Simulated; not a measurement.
# WCl4: further runs on a relaxed guess, part 2 of 3

This session takes a relaxed cell of WCl4 and sets out to see whether it has a gap, which orbitals make up the states near it and how charge is shared, tighten the relaxation and compute its phonons.

DFT PBE, scalar-relativistic, plane waves, PAW. The steps go on from the part before.

**4. Tight relaxation for the response runs, on the response runs' mesh and smearing**

Contents of input.yaml:

```yaml
crystal:
  lattice:
    - [6.8851715076, 0.0, 0.0]
    - [-3.4425857538, 5.962733435, 0.0]
    - [0.0, 0.0, 6.6576078022]
  atoms:
    - { symbol: W, position: [0.0, 0.0, 0.40321723] }
    - { symbol: Cl, position: [0.3059245349, 0.0, 0.2888115427] }
    - { symbol: Cl, position: [0.0, 0.3059245349, 0.2888115427] }
    - { symbol: Cl, position: [0.6940754651, 0.6940754651, 0.2888115427] }
    - { symbol: Cl, position: [0.0, 0.0, 0.7398915916] }
basis:
  ecutwfc: 420
kpoints:
  mp_grid: { grid: [6, 6, 6] }
hamiltonian:
  xc: pbe
scf:
  occupations: { method: fermi_dirac, width: 0.15 }
output:
  forces: true
  stress: true
  eigenvalues: true
relax:
  adjacent_minimum: "off"
  f_tol: 0.001
  max_steps: 60
  cell: { stress_tol: 0.01 }
```

Command:

```
dft run input.yaml --threads 1 --pin off --max-ram 2560MiB --backend cpu --events-out ev --progress --plain --runs-dir out
```

The log of the run:

```text
Warning: RAYON_NUM_THREADS=1 ignored (pool sized by the plan → 1); use --threads N
band count auto-derived: 27, from the close of a first SCF at 26 (N_el = 42.0; filled up to band 21; 26 by the electrons, moments and atoms)
Engine: dft, x86_64-unknown-linux-gnu
Pseudopotentials: kind: paw
Pseudopotential: W, paw, valence charge 14, recommended cutoff 420 eV (normal), W.paw
Pseudopotential: Cl, paw, valence charge 7, recommended cutoff 420 eV (normal), Cl.paw
Functional definition: PBE
  parameter kappa = 0.804
  parameter beta = 0.06672455060314922
  exchange = pbe_x(kappa = kappa, mu = beta*pi^2/3)
  correlation = pbe_c(beta = beta)
Crystal: 5 atoms, lattice volume = 273.324 Å³
Basis set: ecut = 420 eV, 5327 PW (Γ), exchange–correlation on 96×96×90 points (8 copies of the dense FFT grid, shifted against one another)
Bands: 26, of which v1, the nominal top of the filled ones, is band 21 counted from 1 (20 counted from 0)
Symmetry: 6 space group operations
Space group: P31m (ITA 157), of the structure as read, at distance tolerance 6.5e-5 Å
k-points: 34 of 216 (time reversal used)
Non-local potential: W, projectors of the file, l = 0: 3, l = 1: 2, l = 2: 2, l = 3: 1
Non-local potential: Cl, projectors of the file, l = 0: 2, l = 1: 2, l = 2: 2
PAW form: soft (Blöchl's): semilocal exchange-correlation on the pseudo side does not see the compensation charge
PAW one-centre angular grid: W, 590 points (default); XC on 64 Gauss nodes
PAW one-centre angular grid: Cl, 110 points (default); XC on 64 Gauss nodes
Initial density: superposition of atomic densities (neutral atoms: chi_scale 0, normalization atom), corrected by the library's trained network
Initial wavefunctions: pseudopotential atomic-orbital guess
Functional: x = pbe(κ = 0.804, μ = 0.2195149727645171), c = pbe(β = 0.06672455060314922)
SCF iter   1: F=—  HF=-14705.922219 eV  |F-HF|=—  |Δ(HF+E_count)|=         —  Δρ=4.56e-3  dr2=1.10e-1  ethr=1.77e-3  ⟨swp⟩=6.2  Hψ=4082  notcnv=0
preconditioner: auto → LDOS  [metal: Δε(μ)=0.005 eV  Ē_g=8.872 eV  σ=0.150 eV  W_gap=0.01  n_scr=28 (ndim 8)  ℏωp=13.1 eV  f_vac=0.437  D(μ)=6.64/eV (n_scr^D=40)  β→1.0]
SCF iter   2: F=—  HF=-14705.914162 eV  |F-HF|=—  |Δ(HF+E_count)|=   8.06e-3  Δρ=3.18e-3  dr2=5.11e-2  ethr=2.61e-4  ⟨swp⟩=1.8  Hψ=1184  notcnv=0
SCF iter   3: F=—  HF=-14705.909863 eV  |F-HF|=—  |Δ(HF+E_count)|=   4.30e-3  Δρ=2.09e-3  dr2=2.14e-2  ethr=1.22e-4  ⟨swp⟩=2.6  Hψ=1443  notcnv=0
SCF iter   4: F=—  HF=-14705.905598 eV  |F-HF|=—  |Δ(HF+E_count)|=   4.26e-3  Δρ=6.55e-4  dr2=1.88e-3  ethr=5.09e-5  ⟨swp⟩=2.1  Hψ=1360  notcnv=0
SCF iter   5: F=—  HF=-14705.905486 eV  |F-HF|=—  |Δ(HF+E_count)|=   1.12e-4  Δρ=1.70e-4  dr2=1.34e-4  ethr=4.47e-6  ⟨swp⟩=2.0  Hψ=1408  notcnv=0
SCF iter   6: F=—  HF=-14705.905474 eV  |F-HF|=—  |Δ(HF+E_count)|=   1.21e-5  Δρ=6.91e-5  dr2=2.46e-5  ethr=3.18e-7  ⟨swp⟩=2.0  Hψ=1410  notcnv=0
SCF iter   7: F=—  HF=-14705.905359 eV  |F-HF|=—  |Δ(HF+E_count)|=   1.15e-4  Δρ=2.96e-5  dr2=5.50e-6  ethr=5.86e-8  ⟨swp⟩=2.0  Hψ=1292  notcnv=0
SCF iter   8: F=—  HF=-14705.905357 eV  |F-HF|=—  |Δ(HF+E_count)|=   1.55e-6  Δρ=1.00e-5  dr2=4.97e-7  ethr=1.31e-8  ⟨swp⟩=2.0  Hψ=1319  notcnv=0
SCF iter   9: F=-14705.905357 eV  HF=-14705.905357 eV  |F-HF|=1.62e-8  |Δ(HF+E_count)|=   3.66e-8  Δρ=2.79e-6  dr2=3.26e-8  ethr=2.38e-10  ⟨swp⟩=7.1  Hψ=4238  notcnv=0
SCF 1, on 26 bands, converged in 9 iterations: F = -14705.905357 eV; the run's SCF on all bands comes behind
Bands: 27, of which v1, the nominal top of the filled ones, is band 21 counted from 1 (20 counted from 0)
Initial density: handed on by an earlier stage of this run
iter 1 solved again at ethr=4.21e-7 eV; its pass at ethr=3.10e-3 eV (dr2=1.77e-4 eV) is discarded
SCF iter   1: F=—  HF=-14705.905445 eV  |F-HF|=—  |Δ(HF+E_count)|=         —  Δρ=2.68e-6  dr2=2.91e-8  ethr=4.21e-7  ⟨swp⟩=3.0  Hψ=6895  notcnv=0
eigensolver tolerance schedule: the retry pair's looser diagonalisation over-reported the residual by 6076.11 of it (diagonalisation noise at 4.71 of the residual, at the tolerance the schedule requests for it); recorded, not acted on — ethr = c·dr2/N_el stays at c = 1.0e-1
preconditioner: auto → LDOS  [metal: Δε(μ)=0.002 eV  Ē_g=9.352 eV  σ=0.150 eV  W_gap=0.00  n_scr=28 (ndim 8)  ℏωp=13.1 eV  f_vac=0.429  D(μ)=6.63/eV (n_scr^D=40)  β→1.0]
SCF iter   2: F=—  HF=-14705.905357 eV  |F-HF|=—  |Δ(HF+E_count)|=   8.76e-5  Δρ=1.75e-6  dr2=1.08e-8  ethr=6.92e-11  ⟨swp⟩=9.3  Hψ=4489  notcnv=0
SCF iter   3: F=-14705.905357 eV  HF=-14705.905357 eV  |F-HF|=2.96e-9  |Δ(HF+E_count)|=   1.41e-9  Δρ=8.36e-7  dr2=3.56e-9  ethr=2.58e-11  ⟨swp⟩=2.0  Hψ=2919  notcnv=0
SCF 2 converged in 3 iterations: F = -14705.905357 eV  dr2 = 3.56e-9
relax step   1: F+E_penalty+E_count = -14705.90535717 eV  Δ(F+E_penalty+E_count) = +0.000e0 eV  max|allowed force component| = 1.883e-2 eV/Å  Δτ_max = 0.0000 Å  P = +0.052 GPa  Ω = 273.324 Å³  (12 SCF iters, dr2 threshold 1.00e-7 eV, accepted)
Crystal: 5 atoms, lattice volume = 274.205 Å³
Basis set: ecut = 420 eV, 5339 PW (Γ), exchange–correlation on 96×96×90 points (8 copies of the dense FFT grid, shifted against one another)
Initial wavefunctions: those handed on with the density
iter 1 solved again at ethr=5.80e-7 eV; its pass at ethr=3.10e-3 eV (dr2=2.44e-4 eV) is discarded
SCF iter   1: F=—  HF=-14705.905752 eV  |F-HF|=—  |Δ(HF+E_count)|=         —  Δρ=2.98e-4  dr2=2.01e-4  ethr=5.80e-7  ⟨swp⟩=2.0  Hψ=4517  notcnv=0
preconditioner: auto → LDOS  [metal: Δε(μ)=0.004 eV  Ē_g=9.350 eV  σ=0.150 eV  W_gap=0.01  n_scr=28 (ndim 8)  ℏωp=13.1 eV  f_vac=0.430  D(μ)=6.63/eV (n_scr^D=40)  β→1.0]
SCF iter   2: F=—  HF=-14705.905739 eV  |F-HF|=—  |Δ(HF+E_count)|=   1.31e-5  Δρ=1.33e-4  dr2=5.35e-5  ethr=4.79e-7  ⟨swp⟩=2.0  Hψ=1398  notcnv=0
SCF iter   3: F=—  HF=-14705.905710 eV  |F-HF|=—  |Δ(HF+E_count)|=   2.88e-5  Δρ=7.20e-5  dr2=2.78e-5  ethr=1.27e-7  ⟨swp⟩=2.0  Hψ=1421  notcnv=0
SCF iter   4: F=—  HF=-14705.905706 eV  |F-HF|=—  |Δ(HF+E_count)|=   4.06e-6  Δρ=4.96e-5  dr2=1.37e-5  ethr=6.63e-8  ⟨swp⟩=1.7  Hψ=1254  notcnv=0
SCF iter   5: F=—  HF=-14705.905600 eV  |F-HF|=—  |Δ(HF+E_count)|=   1.05e-4  Δρ=2.33e-5  dr2=2.67e-6  ethr=3.27e-8  ⟨swp⟩=2.0  Hψ=1061  notcnv=0
SCF iter   6: F=—  HF=-14705.905600 eV  |F-HF|=—  |Δ(HF+E_count)|=   4.96e-7  Δρ=5.31e-6  dr2=1.32e-7  ethr=6.36e-9  ⟨swp⟩=2.0  Hψ=1390  notcnv=0
SCF iter   7: F=-14705.905600 eV  HF=-14705.905600 eV  |F-HF|=8.95e-9  |Δ(HF+E_count)|=   8.13e-9  Δρ=2.00e-6  dr2=1.55e-8  ethr=5.28e-11  ⟨swp⟩=3.9  Hψ=3895  notcnv=0
SCF 3 converged in 7 iterations: F = -14705.905600 eV  dr2 = 1.55e-8
relax step   2: F+E_penalty+E_count = -14705.90559991 eV  Δ(F+E_penalty+E_count) = -2.427e-4 eV  max|allowed force component| = 1.129e-2 eV/Å  Δτ_max = 0.0056 Å  P = +0.018 GPa  Ω = 274.205 Å³  energy of the carried Pulay correction = -2.564e-5 eV  (7 SCF iters, dr2 threshold 2.22e-8 eV, accepted)
Crystal: 5 atoms, lattice volume = 276.552 Å³
Basis set: ecut = 420 eV, 5351 PW (Γ), exchange–correlation on 96×96×90 points (8 copies of the dense FFT grid, shifted against one another)
iter 1 solved again at ethr=1.69e-6 eV; its pass at ethr=3.10e-3 eV (dr2=7.11e-4 eV) is discarded
SCF iter   1: F=—  HF=-14705.906021 eV  |F-HF|=—  |Δ(HF+E_count)|=         —  Δρ=5.11e-4  dr2=5.13e-4  ethr=1.69e-6  ⟨swp⟩=2.0  Hψ=4549  notcnv=0
preconditioner: auto → LDOS  [metal: Δε(μ)=0.004 eV  Ē_g=9.344 eV  σ=0.150 eV  W_gap=0.01  n_scr=28 (ndim 8)  ℏωp=13.0 eV  f_vac=0.435  D(μ)=6.64/eV (n_scr^D=40)  β→1.0]
SCF iter   2: F=—  HF=-14705.906000 eV  |F-HF|=—  |Δ(HF+E_count)|=   2.10e-5  Δρ=2.19e-4  dr2=1.38e-4  ethr=1.22e-6  ⟨swp⟩=2.0  Hψ=1464  notcnv=0
SCF iter   3: F=—  HF=-14705.905970 eV  |F-HF|=—  |Δ(HF+E_count)|=   3.01e-5  Δρ=1.01e-4  dr2=5.45e-5  ethr=3.29e-7  ⟨swp⟩=2.0  Hψ=1509  notcnv=0
SCF iter   4: F=—  HF=-14705.905951 eV  |F-HF|=—  |Δ(HF+E_count)|=   1.92e-5  Δρ=6.73e-5  dr2=2.48e-5  ethr=1.30e-7  ⟨swp⟩=2.0  Hψ=1393  notcnv=0
SCF iter   5: F=—  HF=-14705.905947 eV  |F-HF|=—  |Δ(HF+E_count)|=   3.69e-6  Δρ=3.70e-5  dr2=6.71e-6  ethr=5.90e-8  ⟨swp⟩=2.0  Hψ=1319  notcnv=0
SCF iter   6: F=—  HF=-14705.905843 eV  |F-HF|=—  |Δ(HF+E_count)|=   1.04e-4  Δρ=9.82e-6  dr2=4.65e-7  ethr=1.60e-8  ⟨swp⟩=2.0  Hψ=1394  notcnv=0
SCF iter   7: F=—  HF=-14705.905843 eV  |F-HF|=—  |Δ(HF+E_count)|=   1.67e-8  Δρ=3.31e-6  dr2=3.66e-8  ethr=1.11e-9  ⟨swp⟩=2.0  Hψ=1394  notcnv=0
SCF iter   8: F=-14705.905843 eV  HF=-14705.905843 eV  |F-HF|=4.27e-9  |Δ(HF+E_count)|=   8.44e-9  Δρ=9.90e-7  dr2=5.73e-9  ethr=1.90e-11  ⟨swp⟩=5.9  Hψ=3771  notcnv=0
SCF 4 converged in 8 iterations: F = -14705.905843 eV  dr2 = 5.73e-9
relax step   3: F+E_penalty+E_count = -14705.90584304 eV  Δ(F+E_penalty+E_count) = -2.431e-4 eV  max|allowed force component| = 1.337e-2 eV/Å  Δτ_max = 0.0124 Å  P = -0.000 GPa  Ω = 276.552 Å³  energy of the carried Pulay correction = -9.364e-5 eV  (8 SCF iters, dr2 threshold 7.96e-9 eV, accepted)
[... 12 lines left out ...]
relax step   4: F+E_penalty+E_count = -14705.90604467 eV  Δ(F+E_penalty+E_count) = -2.016e-4 eV  max|allowed force component| = 1.287e-2 eV/Å  Δτ_max = 0.0094 Å  P = +0.034 GPa  Ω = 279.427 Å³  energy of the carried Pulay correction = -1.761e-4 eV  (7 SCF iters, dr2 threshold 1.12e-8 eV, accepted)
[... 13 lines left out ...]
relax step   5: F+E_penalty+E_count = -14705.90611780 eV  Δ(F+E_penalty+E_count) = -7.313e-5 eV  max|allowed force component| = 5.852e-3 eV/Å  Δτ_max = 0.0128 Å  P = +0.012 GPa  Ω = 283.776 Å³  energy of the carried Pulay correction = -2.993e-4 eV  (8 SCF iters, dr2 threshold 1.03e-8 eV, accepted)
[... 13 lines left out ...]
relax step   6: F+E_penalty+E_count = -14705.90610379 eV  Δ(F+E_penalty+E_count) = +1.401e-5 eV  max|allowed force component| = 2.852e-4 eV/Å  Δτ_max = 0.0027 Å  P = +0.000 GPa  Ω = 284.724 Å³  energy of the carried Pulay correction = -3.258e-4 eV  (8 SCF iters, dr2 threshold 2.14e-9 eV, accepted)
Basis set: ecut = 420 eV, 5585 PW (Γ), exchange–correlation on 96×96×96 points (8 copies of the dense FFT grid, shifted against one another)
Initial wavefunctions: pseudopotential atomic-orbital guess (no wavefunctions were taken with the density)
iter 1 solved again at ethr=4.40e-7 eV; its pass at ethr=3.10e-3 eV (dr2=1.85e-4 eV) is discarded
SCF iter   1: F=—  HF=-14705.905949 eV  |F-HF|=—  |Δ(HF+E_count)|=         —  Δρ=5.92e-5  dr2=5.21e-7  ethr=4.40e-7  ⟨swp⟩=3.0  Hψ=6897  notcnv=0
preconditioner: auto → LDOS  [metal: Δε(μ)=0.003 eV  Ē_g=9.330 eV  σ=0.150 eV  W_gap=0.01  n_scr=28 (ndim 8)  ℏωp=12.8 eV  f_vac=0.446  D(μ)=6.64/eV (n_scr^D=40)  β→1.0]
SCF iter   2: F=—  HF=-14705.906457 eV  |F-HF|=—  |Δ(HF+E_count)|=   5.08e-4  Δρ=4.32e-6  dr2=7.29e-8  ethr=1.24e-9  ⟨swp⟩=3.1  Hψ=2190  notcnv=0
SCF iter   3: F=—  HF=-14705.906457 eV  |F-HF|=—  |Δ(HF+E_count)|=   1.65e-7  Δρ=1.62e-6  dr2=6.49e-9  ethr=1.74e-10  ⟨swp⟩=2.1  Hψ=1478  notcnv=0
SCF iter   4: F=—  HF=-14705.906457 eV  |F-HF|=—  |Δ(HF+E_count)|=   3.26e-8  Δρ=6.07e-7  dr2=1.48e-9  ethr=1.55e-11  ⟨swp⟩=2.0  Hψ=1611  notcnv=0
SCF iter   5: F=—  HF=-14705.906457 eV  |F-HF|=—  |Δ(HF+E_count)|=  7.62e-10  Δρ=2.24e-7  dr2=1.63e-10  ethr=3.53e-12  ⟨swp⟩=2.0  Hψ=1343  notcnv=0
SCF iter   6: F=—  HF=-14705.906457 eV  |F-HF|=—  |Δ(HF+E_count)|=  8.88e-10  Δρ=7.37e-8  dr2=2.93e-11  ethr=1.00e-12  ⟨swp⟩=2.3  Hψ=1327  notcnv=0
SCF iter   7: F=—  HF=-14705.906457 eV  |F-HF|=—  |Δ(HF+E_count)|=  5.09e-11  Δρ=4.93e-8  dr2=1.07e-11  ethr=1.00e-12  ⟨swp⟩=1.0  Hψ=918  notcnv=0
SCF iter   8: F=—  HF=-14705.906457 eV  |F-HF|=—  |Δ(HF+E_count)|=  1.82e-12  Δρ=2.06e-8  dr2=2.12e-12  ethr=1.00e-12  ⟨swp⟩=1.0  Hψ=918  notcnv=0
SCF iter   9: F=-14705.906457 eV  HF=-14705.906457 eV  |F-HF|=1.82e-12  |Δ(HF+E_count)|=  5.46e-12  Δρ=1.02e-8  dr2=5.76e-13  ethr=1.00e-12  ⟨swp⟩=5.7  Hψ=3974  notcnv=0
SCF 8 converged in 9 iterations: F = -14705.906457 eV  dr2 = 5.76e-13
relax step   7: F+E_penalty+E_count = -14705.90645702 eV  Δ(F+E_penalty+E_count) = -3.532e-4 eV  max|allowed force component| = 3.290e-4 eV/Å  Δτ_max = 0.0000 Å  P = +0.001 GPa  Ω = 284.724 Å³  stress off target by 4.85e-3 GPa  SCF on the basis re-selected at this cell (its energy is not comparable with the rows above)  (9 SCF iters)
basis re-selected at this cell: Δ(F+E_penalty+E_count) = -3.532e-4 eV, ΔP = +0.001 GPa vs the last step (what re-selecting the basis moved, of the pressure what is left beyond the Pulay correction that the steps carried, after the strain that the cell walked since its last selection, with what the two solves' SCF thresholds leave and, on support functions, any second-order correction that the steps lacked; it is no measure of the basis error at this ecutwfc). The dense FFT grid was sized anew with the basis: this SCF ran on 48×48×48 points, the steps before it on 48×48×45, so part of this shift can come from that change (see relax.cell in the input reference). This SCF's stress stands 4.85e-3 GPa from its target on what of the cell is left free (relax.cell.stress_tol is 1.00e-2 GPa) and its largest allowed force component is 3.29e-4 eV/Å (relax.f_tol is 1.00e-3 eV/Å): within both
SCF converged after 9 iterations
Free energy (F): -14705.906457 eV
Harris-Foulkes:  -14705.906457 eV  (|F-HF|=1.82e-12)
Internal energy: -14705.485423 eV  (E = F + TS)
E sigma→0 (E₀):  -14705.695940 eV
Entropy (-TS):   -0.421034 eV (-84.207 meV/atom)
Fermi energy:    0.245919 eV
--- Per-component energies (eV) ---
  E_band       = -633.797498
  E_kinetic    = 1088.790457
  E_local      = -4613.196189  (includes V_loc(G=0)·N_el)
  E_nonlocal   = 116.979259
  E_hartree    = 1802.655576
  E_xc         = -689.553758
  E_vxc        = -718.715472  (∫ρ·V_xc dr)
  E_paw        = -11200.050186  (= ΣΔE_a)
  E_vpaw       = -112.967047  (= ΣTr[D̂ρ^β])
  E_aug_tail   = 0.000307  (compensation charges beyond the density's cutoff)
  E_ewald      = -1211.110888
  E_smearing   = -0.421034  (= −TS)
  E_closure    = -0.000000  (closes the sum)
  Σ components = -14705.906457   (vs F -14705.906457, Δ=0.00e0)
--- Forces (eV/Å), atoms counted from 1 ---
  atom   1  W     -0.00000000     0.00000000     0.00032895
  atom   2  Cl     0.00015249     0.00000000    -0.00014496
  atom   3  Cl    -0.00007624     0.00013206    -0.00014496
  atom   4  Cl    -0.00007624    -0.00013206    -0.00014496
  atom   5  Cl    -0.00000000     0.00000000     0.00010553
  max |Σ_I F_I| component: 3.98e-7 eV/Å
--- Stress (GPa, compression-positive) ---
       -0.000928       0.000000      -0.000000
        0.000000      -0.000928       0.000000
       -0.000000       0.000000       0.004855
  P = ⅓ Tr σ = 0.0010 GPa (0.010 kbar)
--- Band table (eV; the first three rows and the last of 34) ---
  k-point 0: bands = ["-75.3230", "-39.6418", "-39.6382", "-39.6382", "-16.5969", "-16.2274", "-16.2038", "-16.2038", "-6.1793", "-5.5758", "-5.5669", "-5.5669", "-5.0284", "-5.0284", "-4.5726", "-4.4359", "-4.4359", "-3.9253", "-3.7268", "-3.7268", "0.3059", "0.3059", "1.1232", "1.2953", "1.2953", "2.6454", "5.4329"]
  k-point 1: bands = ["-75.3230", "-39.6418", "-39.6382", "-39.6382", "-16.5920", "-16.2318", "-16.2038", "-16.2038", "-6.1888", "-5.6225", "-5.5671", "-5.5671", "-5.0432", "-5.0432", "-4.5206", "-4.4356", "-4.4356", "-3.9250", "-3.7012", "-3.7012", "0.2918", "0.2918", "1.1765", "1.2927", "1.2927", "2.7880", "5.1204"]
  k-point 2: bands = ["-75.3230", "-39.6418", "-39.6382", "-39.6382", "-16.5819", "-16.2411", "-16.2037", "-16.2037", "-6.2101", "-5.7002", "-5.5674", "-5.5674", "-5.0715", "-5.0715", "-4.4351", "-4.4351", "-4.4308", "-3.9246", "-3.6509", "-3.6509", "0.2633", "0.2633", "1.2876", "1.2876", "1.2912", "3.1684", "4.5543"]
  k-point 33: bands = ["-75.3230", "-39.6418", "-39.6382", "-39.6382", "-16.5557", "-16.2293", "-16.2293", "-16.2185", "-6.1653", "-5.6904", "-5.6904", "-5.6120", "-5.0416", "-5.0416", "-4.4453", "-4.4193", "-4.4193", "-3.7639", "-3.7639", "-3.6096", "0.2414", "0.2414", "1.1959", "1.2751", "1.2751", "4.1457", "4.7704"]
--- Relaxed structure (6 steps of the walk, 6 accepted, 1 SCFs on fresh bases) ---
  F+E_penalty+E_count = -14705.90645702 eV   max|allowed force component| = 3.290e-4 eV/Å   (the final SCF, on the basis selected at the relaxed cell)
  cell:  # Å, volume = 284.7241 Å³
    - [6.971130906710494, -2.7243811296950543e-34, 1.3451791137759208e-32]
    - [-3.485565453355247, 6.037176458318135, -7.197772222460977e-33]
    - [1.4390231498009629e-32, 1.580602113849577e-33, 6.7653002963749795]
  atoms:
    - { symbol: W, position: [-2.883166004275783e-20, -7.273188944667367e-21, 0.40234468621879427] }
    - { symbol: Cl, position: [0.3028082337554966, -7.273188944667402e-21, 0.2911512330710619] }
    - { symbol: Cl, position: [-6.3912541324052835e-34, 0.3028082337554966, 0.2911512330710619] }
    - { symbol: Cl, position: [0.6971917662445031, 0.6971917662445031, 0.2911512330710619] }
    - { symbol: Cl, position: [-2.8831660042758137e-20, -7.273188944667411e-21, 0.7337450642680198] }
```

Run time: 78 s. Hardware: 1 thread of Intel Xeon 6975P-C (Granite Rapids), shared host; peak memory 0.59 GiB.

Relaxation path:

| step | energy from step 1 (eV/cell) | largest force component (eV/Å) | pressure (GPa) | volume (Å³) |
| --- | --- | --- | --- | --- |
| 1 | 0.0000 | 0.0188 | 0.05 | 273.32 |
| 2 | -0.0002 | 0.0113 | 0.02 | 274.20 |
| 3 | -0.0005 | 0.0134 | 0.00 | 276.55 |
| 4 | -0.0007 | 0.0129 | 0.03 | 279.43 |
| 5 | -0.0008 | 0.0059 | 0.01 | 283.78 |
| 6 | -0.0007 | 0.0003 | 0.00 | 284.72 |
| 7 | -0.0011 | 0.0003 | 0.00 | 284.72 |

Step 1 is the start. Step 7 repeats the geometry before it on a plane-wave basis chosen anew for that cell, so its energy need not be comparable with the rows above.

|  | before | after | change |
| --- | --- | --- | --- |
| a (Å) | 6.885 | 6.971 | +1.2 % |
| b (Å) | 6.885 | 6.971 | +1.2 % |
| c (Å) | 6.658 | 6.765 | +1.6 % |
| volume (Å³/atom) | 54.66 | 56.94 | +4.2 % |
| shortest distance (Å) | 2.240 | 2.241 | +0.1 % |
| space group (0.01 Å) | P31m | P31m | same |

The run keeps the 6 symmetry operations of the start, so it could not have lowered the symmetry.

[end of part 2 of 3]
